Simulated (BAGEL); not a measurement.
**C2H4O2Si (SMILES C1=CO[SiH2]O1) at HF/6-31G(d) (density fitting with qzvpp-jkfit, spherical functions)**

Aim: the electronic atomisation energy of C2H4O2Si at HF/6-31G* (density fitting with qzvpp-jkfit, spherical functions), from 5 runs. 

The results are computed with BAGEL 1.2.2.

16 further runs of the same task are left out: 16 set aside as unsound or not needed.

### Step 1. The structure to begin with

The species is C2H4O2Si (9 atoms), meant as a singlet with charge 0. SMILES: `C1=CO[SiH2]O1`. Geometry: relaxed at GFN2-xTB.

Bond lengths: C1–C2 1.325 Å, C2–O3 1.368 Å, O3–Si4 1.657 Å, C1–O5 1.369 Å, Si4–O5 1.657 Å, C1–H6 1.072 Å, C2–H7 1.072 Å, Si4–H8 1.454 Å, Si4–H9 1.454 Å. Some angles: C1–C2–O3 113.7°, C2–C1–O5 113.7°, C2–O3–Si4 109.2°, O3–Si4–O5 94.1°, C1–O5–Si4 109.2°, C1–C2–H7 129.5°, O3–C2–H7 116.8°, C2–C1–H6 129.5°, O5–C1–H6 116.8°, O3–Si4–H8 110.8°.

### Step 2. A single-point energy at HF/6-31G(d) (density fitting with qzvpp-jkfit, spherical functions)

The input, input.json:

```json
{ "bagel" : [

{
  "title" : "molecule",
  "basis" : "6-31gs.json",
  "df_basis" : "qzvpp-jkfit",
  "angstrom" : true,
  "geometry" : [
    { "atom" : "C", "xyz" : [    0.373560,    1.089810,   -0.479510 ] },
    { "atom" : "C", "xyz" : [    1.102730,    0.422090,    0.402540 ] },
    { "atom" : "O", "xyz" : [    0.530910,   -0.750840,    0.814740 ] },
    { "atom" : "Si", "xyz" : [   -0.924820,   -0.947080,    0.048140 ] },
    { "atom" : "O", "xyz" : [   -0.804560,    0.471240,   -0.800470 ] },
    { "atom" : "H", "xyz" : [    0.575200,    2.024760,   -0.963670 ] },
    { "atom" : "H", "xyz" : [    2.055620,    0.669670,    0.826730 ] },
    { "atom" : "H", "xyz" : [   -0.886430,   -2.090700,   -0.848530 ] },
    { "atom" : "H", "xyz" : [   -2.022210,   -0.888960,    1.000040 ] }
  ]
},
{ "title" : "hf" },
{ "title" : "print", "file" : "orbitals.molden", "orbitals" : true }

]}
```

The basis set 6-31G* is read from a file made from the Basis Set Exchange's data (not shown).

Launch:

```bash
$ BAGEL_NUM_THREADS=1 BAGEL input.json > input.out
```

The program printed:

```text
* using 1 threads per process

  ===============================================================
  ===============================================================

  *** Geometry ***

  { "atom" : "C", "xyz" : [      0.705926,      2.059442,     -0.906143 ] },
  { "atom" : "C", "xyz" : [      2.083858,      0.797635,      0.760690 ] },
  { "atom" : "O", "xyz" : [      1.003274,     -1.418882,      1.539635 ] },
  { "atom" : "Si", "xyz" : [     -1.747657,     -1.789722,      0.090971 ] },
  { "atom" : "O", "xyz" : [     -1.520398,      0.890515,     -1.512669 ] },
  { "atom" : "H", "xyz" : [      1.086970,      3.826242,     -1.821072 ] },
  { "atom" : "H", "xyz" : [      3.884559,      1.265493,      1.562293 ] },
  { "atom" : "H", "xyz" : [     -1.675110,     -3.950850,     -1.603489 ] },
  { "atom" : "H", "xyz" : [     -3.821423,     -1.679891,      1.889802 ] },

  Number of auxiliary basis functions:      504

  Since a DF basis is specified, we compute 2- and 3-index integrals:
    o Being stored without compression. Storage requirement is 0.027 GB

  Number of basis functions:       82
  Number of electrons      :       46

    * METHOD: MOLECULE                             0.27

  *** RHF ***

  === Nuclear Repulsion ===
   236.5934516921

      * DIIS with orbital gradients will be used.

  === RHF iteration (6-31gs.json) ===
      0       -516.50427092          0.02042475           0.07
      1       -516.65934446          0.01312278           0.06
      2       -516.73321882          0.00169062           0.06
      3       -516.73497137          0.00035968           0.06
      4       -516.73504556          0.00008425           0.06
      5       -516.73505046          0.00001910           0.06
      6       -516.73505083          0.00000554           0.06
      7       -516.73505086          0.00000146           0.06
      8       -516.73505086          0.00000061           0.06
      9       -516.73505086          0.00000019           0.06
     10       -516.73505086          0.00000005           0.06
     11       -516.73505086          0.00000002           0.06
     12       -516.73505086          0.00000001           0.06
    * SCF iteration converged.

    * Permanent dipole moment:
           (   -0.035206,    -0.035610,     0.001499) a.u.

    * METHOD: HF                                   1.00

    * METHOD: PRINT                                0.02

  ===============================================================
```

It took 1.4 s on 1 thread of Arm Neoverse V1, shared host; peak memory 0.12 GiB.

### Step 3. The C atom

The input, job.json:

```json
{ "bagel" : [

{
  "title" : "molecule",
  "basis" : "6-31gs.json",
  "df_basis" : "qzvpp-jkfit",
  "angstrom" : true,
  "geometry" : [
    { "atom" : "C", "xyz" : [    0.000000,    0.000000,    0.000000 ] }
  ]
},
{ "title" : "uhf", "nopen" : 2 },
{ "title" : "print", "file" : "orbitals.molden", "orbitals" : true }

]}
```

The basis set 6-31G* is read from a file made from the Basis Set Exchange's data (not shown).

Run the same way, it converges to -37.68057 Eh (log not shown).

### Step 4. The H atom, same level

The input, hf.json:

```json
{ "bagel": [

{
  "title": "molecule",
  "basis": "6-31gs.json",
  "df_basis": "qzvpp-jkfit",
  "angstrom": "true",
  "geometry": [
    { "atom": "H", "xyz": [    0.000000,    0.000000,    0.000000 ] }
  ]
},
{ "title": "uhf", "nopen": 1 },
{ "title": "print", "file": "orbitals.molden", "orbitals": "true" }

]}
```

The basis set 6-31G* is read from a file made from the Basis Set Exchange's data (not shown).

Run the same way, it converges to -0.49823 Eh (log not shown).

### Step 5. The O atom

The input, calc.json:

```json
{ "bagel": [

{
  "title": "molecule",
  "basis": "6-31gs.json",
  "df_basis": "qzvpp-jkfit",
  "angstrom": true,
  "geometry": [
    { "atom": "O", "xyz": [       0.000000,       0.000000,       0.000000 ] }
  ]
},

{
  "title": "uhf",
  "nopen": 2
},

{
  "title": "print",
  "file": "orbitals.molden",
  "orbitals": true
}

]}
```

The basis set 6-31G* is read from a file made from the Basis Set Exchange's data (not shown).

Run the same way, it converges to -74.78316 Eh (log not shown).

### Step 6. The Si atom

The input, input.json:

```json
{ "bagel": [

{
  "title": "molecule",
  "basis": "6-31gs.json",
  "df_basis": "qzvpp-jkfit",
  "angstrom": true,
  "geometry": [
    { "atom": "Si", "xyz": [       0.000000,       0.000000,       0.000000 ] }
  ]
},

{
  "title": "uhf",
  "nopen": 2
},

{
  "title": "print",
  "file": "orbitals.molden",
  "orbitals": true
}

]}
```

The basis set 6-31G* is read from a file made from the Basis Set Exchange's data (not shown).

Run the same way, it converges to -288.83102 Eh (log not shown).

### Step 7. Results

At HF/6-31G* (density fitting with qzvpp-jkfit, spherical functions):

```
                     quantity          value
       molecule: total energy  -516.73505 Eh
      molecule: dipole moment         0.13 D
        molecule: HOMO energy       -8.70 eV
        molecule: LUMO energy        3.70 eV
      molecule: HOMO–LUMO gap       12.40 eV
         C atom: total energy   -37.68057 Eh
        C atom: dipole moment         0.00 D
                 C atom: ⟨S²⟩          2.005
         H atom: total energy    -0.49823 Eh
        H atom: dipole moment         0.00 D
                 H atom: ⟨S²⟩          0.750
         O atom: total energy   -74.78316 Eh
        O atom: dipole moment         0.00 D
                 O atom: ⟨S²⟩          2.006
        Si atom: total energy  -288.83102 Eh
       Si atom: dipole moment         0.00 D
                Si atom: ⟨S²⟩          2.006
electronic atomisation energy      26.766 eV
```

Taking the molecule apart into free atoms costs 26.77 eV (2583 kJ/mol), before zero-point energy and without spin-orbit coupling. Hartree–Fock lacks the correlation of the bonding pairs, which as a rule makes this value much too low; in minimal bases other errors can mask that.
